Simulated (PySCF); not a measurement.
# C₄H₁₁AlO: runs on many settings

Which settings matter for C₄H₁₁AlO (`[AlH3-][O+]1CCCC1`)?

Computed with PySCF 2.14.0, with density-fitted response routines of our own, on a single molecule, in the gas phase or a continuum. Atoms are numbered from 0 throughout.

### Step 1. Starting geometry

17 atoms, charge 0, multiplicity 1; geometry from: GFN2-xTB.

Bonds of the start (Å): Al0–O1 1.86, O1–C2 1.41, C2–C3 1.52, C3–C4 1.54, C4–C5 1.54, C5–O1 1.42, Al0–H6 1.58, Al0–H7 1.57, Al0–H8 1.58, C2–H9 1.10, C2–H10 1.09, C3–H11 1.09, C3–H12 1.09, C4–H13 1.09, C4–H14 1.09, C5–H15 1.10, C5–H16 1.09.

### Step 2. Nuclear shieldings: PBE0/pcSseg-1

What the job is given:

```
{"job": {"kind": "nmr", "xc": "PBE0", "basis": "pcSseg-1"}, "charge": 0, "multiplicity": 1}
Al     2.344580     0.255793    -0.246478
O      0.654054    -0.256186     0.347200
C     -0.140473     0.810079     0.828082
C     -1.313698     0.845334    -0.144708
C     -1.520013    -0.641039    -0.482277
C     -0.231492    -1.313852     0.022339
H      1.953337     1.381191    -1.289580
H      2.766181    -1.163182    -0.784397
H      2.892366     0.763407     1.143118
H     -0.466471     0.597072     1.853311
H      0.478027     1.709368     0.814572
H     -1.021306     1.398879    -1.036586
H     -2.199094     1.306555     0.286217
H     -1.652913    -0.786614    -1.551938
H     -2.390771    -1.047806     0.029899
H     -0.424163    -1.909963     0.922665
H      0.264850    -1.937006    -0.721349
```

Method: GIAO PBE0/pcSseg-1 NMR shielding, non-relativistic, gas phase.

Started as:

```
$ OMP_NUM_THREADS=1 python probes_run.py task.json out
```

This one command runs all jobs of the session in turn.

Output:

```text
coarse grid: 13880 points
cycle   1  E = -476.1591316637  dE =  6.068e-01  |g| = 4.417e-01  |ddm| = 3.489e+00
cycle   2  E = -476.1484812133  dE =  1.065e-02  |g| = 5.384e-01  |ddm| = 6.797e-01
cycle   3  E = -476.1995886914  dE = -5.111e-02  |g| = 8.059e-02  |ddm| = 3.816e-01
cycle   4  E = -476.2006359741  dE = -1.047e-03  |g| = 2.449e-02  |ddm| = 6.269e-02
cycle   5  E = -476.2007667729  dE = -1.308e-04  |g| = 6.272e-03  |ddm| = 2.304e-02
cycle   6  E = -476.2007755683  dE = -8.795e-06  |g| = 6.294e-04  |ddm| = 5.501e-03
final grid: 127024 points
cycle   7  E = -476.2464297479  dE = -2.771e-05  |g| = 1.159e-02  |ddm| = 2.397e-02
cycle   8  E = -476.2464068153  dE =  2.293e-05  |g| = 1.622e-02  |ddm| = 1.601e-02
cycle   9  E = -476.2464557298  dE = -4.891e-05  |g| = 1.181e-03  |ddm| = 9.435e-03
cycle  10  E = -476.2464560295  dE = -2.998e-07  |g| = 1.973e-04  |ddm| = 1.113e-03
cycle  11  E = -476.2464560372  dE = -7.659e-09  |g| = 3.586e-05  |ddm| = 1.805e-04
cycle  12  E = -476.2464560374  dE = -2.386e-10  |g| = 8.545e-06  |ddm| = 3.935e-05
converged SCF energy = -476.2464560374

GIAO shielding tensors (ppm)
atom      isotropic    diamagn.    paramagn.     s11        s22        s33       span
  0 Al     410.956     795.738    -384.781    387.646    406.879    438.344     50.697
  1 O      285.450     402.007    -116.557    202.349    303.647    350.355    148.007
  2 C      112.658     247.196    -134.538     70.473    103.061    164.440     93.967
  3 C      159.868     250.206     -90.338    132.636    170.860    176.108     43.472
  4 C      160.284     251.372     -91.088    129.239    175.325    176.290     47.051
  5 C      114.313     244.327    -130.014     67.586    103.233    172.121    104.535
  6 H       27.519      30.497      -2.978     23.786     27.100     31.670      7.885
  7 H       27.591      30.267      -2.676     23.866     26.736     32.171      8.304
  8 H       27.363      29.957      -2.594     23.816     26.094     32.180      8.363
  9 H       28.084      30.614      -2.530     22.985     26.676     34.591     11.606
 10 H       27.000      30.585      -3.585     22.201     26.782     32.018      9.817
 11 H       29.470      30.960      -1.489     25.043     27.157     36.212     11.169
 12 H       29.881      29.792       0.089     25.162     27.086     37.396     12.233
 13 H       29.523      30.366      -0.843     25.101     26.853     36.615     11.514
 14 H       29.801      30.077      -0.276     25.023     27.287     37.093     12.070
 15 H       27.803      29.633      -1.830     22.234     26.897     34.278     12.044
 16 H       27.056      29.867      -2.811     22.115     26.679     32.374     10.259
```

Run time: 19 s. Hardware: 1 thread of Arm Neoverse V1, shared host; peak memory 0.74 GiB.

Shifts follow as δ = σ(reference) − σ, with reference shieldings (ppm) from runs at the same level and on the same kind of geometry: 1H TMS 31.72, 13C TMS 186.9, 17O H2O 336.1, 27Al AlH4- 490.0. The references are single molecules in the gas phase, so shifts against H2O, NH3, PH3, H3PO4 or CFCl3 are not on the usual liquid scales and can be off by tens of ppm. Shifts against hydride references such as AlH4− lie on their own scale. Atoms listed in one row are averaged.

| atoms | environment | σ (ppm) | δ (ppm) |
| --- | --- | --- | --- |
| C2, C5 | sp3 CH2 bonded to O | 113.5 | 73.4 |
| C3, C4 | sp3 CH2 in a ring | 160.1 | 26.8 |
| H9, H10, H15, H16 | hydrogen on an sp3 CH2 bonded to O | 27.49 | 4.23 |
| H6, H7, H8 | hydrogen on an aluminium bonded to O | 27.49 | 4.23 |
| H11, H12, H13, H14 | hydrogen on an sp3 CH2 in a ring | 29.67 | 2.05 |
| Al0 | aluminium bonded to O, 3 H | 411.0 | 79.0 |
| O1 | donor oxygen of a Lewis adduct | 285.5 | 50.6 |

The run also stored atomic charges by several schemes (e):

| atoms | Mulliken | IAO | Hirshfeld | ESP fit |
| --- | --- | --- | --- | --- |
| Al0 | 0.71 | 0.48 | 0.29 | 0.74 |
| O1 | -0.64 | -0.32 | -0.04 | -0.25 |
| C2, C5 | 0.08 | -0.06 | 0.03 | 0.06 |
| C3, C4 | -0.26 | -0.28 | -0.07 | -0.05 |

Mayer bond orders: Al0–O1 0.31, O1–C2 0.81, C2–C3 1.03, C3–C4 1.03, C4–C5 1.03, C5–O1 0.81.

Ring of atoms O1, C2, C3, C4, C5: NICS(0) -8.3, NICS(1) -3.9, NICS(1)zz -6.5 ppm (means of both faces). The ring holds saturated atoms, so no π current runs round it: these values come from its σ bonds, any local π bonds and neighbouring rings, and say nothing of aromaticity.

### Step 3. Excited states and response: PBE0/def2-SVPD

Settings changed since step 2:

```diff
@@ -1,2 +1,2 @@
-{"job": {"kind": "nmr", "xc": "PBE0", "basis": "pcSseg-1"}, "charge": 0, "multiplicity": 1}
+{"job": {"kind": "uv", "xc": "PBE0", "basis": "def2-SVPD", "nstates": 6, "ntriplets": 2}, "charge": 0, "multiplicity": 1}
 Al     2.344580     0.255793    -0.246478
```

Method: TDDFT PBE0/def2-SVPD, vertical, gas phase, core orbitals frozen in the response.

Output:

```text
coarse grid: 13880 points
cycle   1  E = -475.9394849845  dE =  5.571e-01  |g| = 4.214e-01  |ddm| = 5.916e+00
cycle   2  E = -475.9291725552  dE =  1.031e-02  |g| = 5.163e-01  |ddm| = 1.256e+00
cycle   3  E = -475.9790246161  dE = -4.985e-02  |g| = 8.002e-02  |ddm| = 6.157e-01
cycle   4  E = -475.9801290131  dE = -1.104e-03  |g| = 2.574e-02  |ddm| = 1.344e-01
cycle   5  E = -475.9802793187  dE = -1.503e-04  |g| = 5.836e-03  |ddm| = 4.815e-02
cycle   6  E = -475.9802874373  dE = -8.119e-06  |g| = 7.497e-04  |ddm| = 1.349e-02
final grid: 127024 points
cycle   7  E = -476.0534353487  dE = -3.690e-05  |g| = 1.075e-02  |ddm| = 1.418e-01
cycle   8  E = -476.0534149187  dE =  2.043e-05  |g| = 1.498e-02  |ddm| = 3.077e-02
cycle   9  E = -476.0534594132  dE = -4.449e-05  |g| = 1.131e-03  |ddm| = 1.766e-02
cycle  10  E = -476.0534597048  dE = -2.916e-07  |g| = 2.044e-04  |ddm| = 1.711e-03
cycle  11  E = -476.0534597134  dE = -8.619e-09  |g| = 3.645e-05  |ddm| = 5.437e-04
cycle  12  E = -476.0534597138  dE = -3.291e-10  |g| = 8.199e-06  |ddm| = 1.355e-04
converged SCF energy = -476.0534597138

Static polarisability (au): isotropic 80.275, principal 73.998 80.263 86.565

Singlet excitations
state   eV       nm        f      main configurations
  1   6.2189    199.4   0.01538   H->L 0.84, H->L+1 0.12
  2   6.4133    193.3   0.01899   H-1->L 0.84, H-1->L+1 0.12
  3   6.8361    181.4   0.02751   H->L+1 0.85, H->L 0.12
  4   7.0387    176.1   0.01775   H-1->L+1 0.86, H-1->L 0.11
  5   7.2624    170.7   0.01799   H->L+2 0.51, H->L+3 0.38
  6   7.3529    168.6   0.00326   H->L+2 0.44, H->L+3 0.37, H-1->L+2 0.08

Triplet excitations (Tamm-Dancoff, eV): 5.8527 6.0125
```

Wall time 28 s (1 thread of Arm Neoverse V1, shared host); peak memory 0.87 GiB.

Frontier orbitals and where they lie:

| orbital | eV | atoms |
| --- | --- | --- |
| HOMO−3 | -9.79 | Al0 28 %, O1 19 %, H6 16 % |
| HOMO−2 | -9.46 | O1 40 %, C5 9 %, Al0 9 % |
| HOMO−1 | -7.35 | H7 37 %, Al0 36 %, H8 10 % |
| HOMO | -7.16 | Al0 34 %, H8 27 %, H6 27 % |
| LUMO | 0.11 | Al0 15 %, C4 11 %, C5 10 % |
| LUMO+1 | 0.77 | Al0 50 %, H6 6 %, H7 6 % |
| LUMO+2 | 1.01 | Al0 17 %, H13 12 %, H9 10 % |

With each of the 6 states as a Gaussian band of 0.4 eV half-width at 1/e, the curve within the window shown has maxima at 178 nm (ε 2,300) L/(mol cm). Beyond the last state computed it falls off for lack of states. The curve at chosen wavelengths:

(nm, ε (L/mol/cm)): (162, 441), (164, 695), (167, 1161), (169, 1487), (171, 1787), (174, 2126), (176, 2255), (178, 2303), (181, 2251), (183, 2164), (185, 2062), (188, 1915), (190, 1831), (192, 1751), (194, 1665), (197, 1505), (199, 1371), (201, 1216), (204, 962), (206, 793), (208, 634), (211, 428), (213, 318), (215, 230), (218, 135), (220, 92)

Further results of this job:

| property | computed |
| --- | --- |
| dipole moment (D) | 5.74 |
| polarisability (Å³) | 11.90 |
| HOMO–LUMO gap (eV) | 7.27 |
| −ε(HOMO) (eV) | 7.16 |

### Step 4. Shielding tensors: KT3/6-31++G**

Settings changed since step 3:

```diff
@@ -1,2 +1,2 @@
-{"job": {"kind": "uv", "xc": "PBE0", "basis": "def2-SVPD", "nstates": 6, "ntriplets": 2}, "charge": 0, "multiplicity": 1}
+{"job": {"kind": "nmr", "xc": "KT3", "basis": "6-31++G**", "pop": false, "scf": {"conv": 1e-11, "guess": "atom"}}, "charge": 0, "multiplicity": 1}
 Al     2.344580     0.255793    -0.246478
```

Level: GIAO KT3/6-31++G** NMR shielding, non-relativistic, gas phase.

Output:

```text
final grid: 127024 points
cycle   1  E = -481.7967686365  dE =  1.461e+00  |g| = 1.346e+00  |ddm| = 4.769e+00
cycle   2  E = -480.4196064426  dE =  1.377e+00  |g| = 2.677e+00  |ddm| = 1.175e+01
cycle   3  E = -482.2630846192  dE = -1.843e+00  |g| = 3.863e-01  |ddm| = 1.135e+01
cycle   4  E = -482.2811019198  dE = -1.802e-02  |g| = 2.735e-01  |ddm| = 8.847e-01
cycle   5  E = -482.2959884651  dE = -1.489e-02  |g| = 3.632e-02  |ddm| = 3.626e-01
cycle   6  E = -482.2963209036  dE = -3.324e-04  |g| = 6.523e-03  |ddm| = 1.046e-01
cycle   7  E = -482.2963290472  dE = -8.144e-06  |g| = 3.311e-03  |ddm| = 1.559e-02
cycle   8  E = -482.2963318584  dE = -2.811e-06  |g| = 3.835e-04  |ddm| = 5.406e-03
cycle   9  E = -482.2963319113  dE = -5.288e-08  |g| = 5.894e-05  |ddm| = 1.434e-03
cycle  10  E = -482.2963319123  dE = -1.075e-09  |g| = 2.669e-05  |ddm| = 3.058e-04
cycle  11  E = -482.2963319126  dE = -2.162e-10  |g| = 6.705e-06  |ddm| = 7.933e-05
cycle  12  E = -482.2963319126  dE = -1.114e-11  |g| = 1.650e-06  |ddm| = 1.421e-05
cycle  13  E = -482.2963319126  dE =  3.865e-12  |g| = 5.010e-07  |ddm| = 5.034e-06
converged SCF energy = -482.2963319126

GIAO shielding tensors (ppm)
atom      isotropic    diamagn.    paramagn.     s11        s22        s33       span
  0 Al     453.674     794.770    -341.096    434.054    448.967    478.000     43.945
  1 O      276.191     394.667    -118.477    207.499    285.112    335.961    128.462
  2 C      125.172     247.669    -122.497     85.776    116.632    173.107     87.331
  3 C      168.300     245.942     -77.642    143.331    178.002    183.565     40.234
  4 C      168.624     244.705     -76.081    140.577    181.686    183.610     43.033
  5 C      126.505     242.984    -116.479     83.066    116.275    180.172     97.106
  6 H       27.726      29.914      -2.188     24.043     27.291     31.845      7.802
  7 H       27.842      29.719      -1.876     24.035     27.112     32.380      8.345
  8 H       27.632      29.261      -1.630     24.191     26.384     32.320      8.129
  9 H       28.213      30.880      -2.667     23.077     27.127     34.435     11.359
 10 H       27.087      30.810      -3.723     22.442     27.100     31.718      9.275
 11 H       29.676      29.900      -0.223     25.213     27.585     36.231     11.017
 12 H       30.015      30.275      -0.259     25.503     27.519     37.024     11.521
 13 H       29.709      29.481       0.228     25.395     27.310     36.423     11.028
 14 H       29.992      30.092      -0.100     25.227     27.811     36.937     11.711
 15 H       27.969      29.758      -1.789     22.415     27.360     34.134     11.719
 16 H       27.206      29.433      -2.227     22.440     27.026     32.152      9.712
```

It took 36 s on 1 thread of Arm Neoverse V1, shared host; peak memory 0.66 GiB.

In short: σ C2 125.8, C3 168.5, Al0 453.7, O1 276.2, H9 27.62, H6 27.73 ppm (means over like atoms).

### Step 5. NMR shieldings: PBE0/pcseg-1

Settings changed since step 4:

```diff
@@ -1,4 +1,4 @@
-{"job": {"kind": "nmr", "xc": "KT3", "basis": "6-31++G**", "pop": false, "scf": {"conv": 1e-11, "guess": "atom"}}, "charge": 0, "multiplicity": 1}
+{"job": {"kind": "nmr", "xc": "PBE0", "basis": "pcseg-1", "pop": true, "scf": {"max_cycle": 96}}, "charge": 0, "multiplicity": 1}
 Al     2.344580     0.255793    -0.246478
-O      0.654054    -0.256186     0.347200
+O      0.146896    -0.409780     0.525303
 C     -0.140473     0.810079     0.828082
```

With the program's defaults for keys left out, this is: GIAO PBE0/pcseg-1 NMR shielding, non-relativistic, gas phase.

Output:

```text
final grid: 127024 points
cycle   1  E = -475.9173533478  dE =  1.530e+00  |g| = 5.351e-01  |ddm| = 3.969e+00
cycle   2  E = -475.8741021234  dE =  4.325e-02  |g| = 7.299e-01  |ddm| = 1.144e+00
cycle   3  E = -475.9740896598  dE = -9.999e-02  |g| = 6.882e-02  |ddm| = 7.692e-01
cycle   4  E = -475.9750238196  dE = -9.342e-04  |g| = 2.328e-02  |ddm| = 9.806e-02
cycle   5  E = -475.9751531983  dE = -1.294e-04  |g| = 6.380e-03  |ddm| = 3.158e-02
cycle   6  E = -475.9751624370  dE = -9.239e-06  |g| = 1.051e-03  |ddm| = 6.679e-03
cycle   7  E = -475.9751626949  dE = -2.579e-07  |g| = 2.720e-04  |ddm| = 1.344e-03
cycle   8  E = -475.9751627135  dE = -1.862e-08  |g| = 4.098e-05  |ddm| = 3.311e-04
cycle   9  E = -475.9751627139  dE = -4.073e-10  |g| = 1.595e-05  |ddm| = 7.005e-05
converged SCF energy = -475.9751627139

GIAO shielding tensors (ppm)
atom      isotropic    diamagn.    paramagn.     s11        s22        s33       span
  0 Al     341.723     795.502    -453.779    272.320    333.929    418.921    146.600
  1 O      339.866     403.287     -63.421    144.751    376.089    498.758    354.007
  2 C      136.139     248.328    -112.188    105.250    123.107    180.062     74.812
  3 C      171.253     250.517     -79.264    140.672    184.073    189.014     48.342
  4 C      159.926     252.469     -92.543     98.894    185.251    195.633     96.739
  5 C      151.348     249.956     -98.608    127.012    144.194    182.837     55.825
  6 H       26.897      29.570      -2.673     23.450     26.981     30.262      6.812
  7 H       26.929      29.353      -2.424     23.744     26.374     30.669      6.926
  8 H       26.651      29.128      -2.477     23.488     25.944     30.521      7.033
  9 H       28.094      30.822      -2.728     22.293     25.401     36.588     14.296
 10 H       26.373      30.138      -3.765     22.207     26.087     30.823      8.615
 11 H       30.185      30.815      -0.630     25.458     27.839     37.258     11.800
 12 H       30.074      29.820       0.254     25.438     27.167     37.618     12.180
 13 H       29.632      30.894      -1.262     25.017     27.567     36.313     11.296
 14 H       29.380      30.649      -1.269     24.187     27.386     36.568     12.380
 15 H       26.906      30.628      -3.722     18.539     25.096     37.084     18.545
 16 H       27.087      31.122      -4.036     23.010     25.791     32.459      9.449
```

Run time: 16 s. Hardware: 1 thread of Arm Neoverse V1, shared host; peak memory 0.72 GiB.

The run ended normally, but its values are not to be used for the molecule: one atom of the first bond was moved so that the bond is 1.3 times as long. Its HOMO lies at -7.30 eV, against -7.19 eV in step 2 (PBE0/pcSseg-1), a different level, so the two don't compare directly.

[end of part 1 of 2]
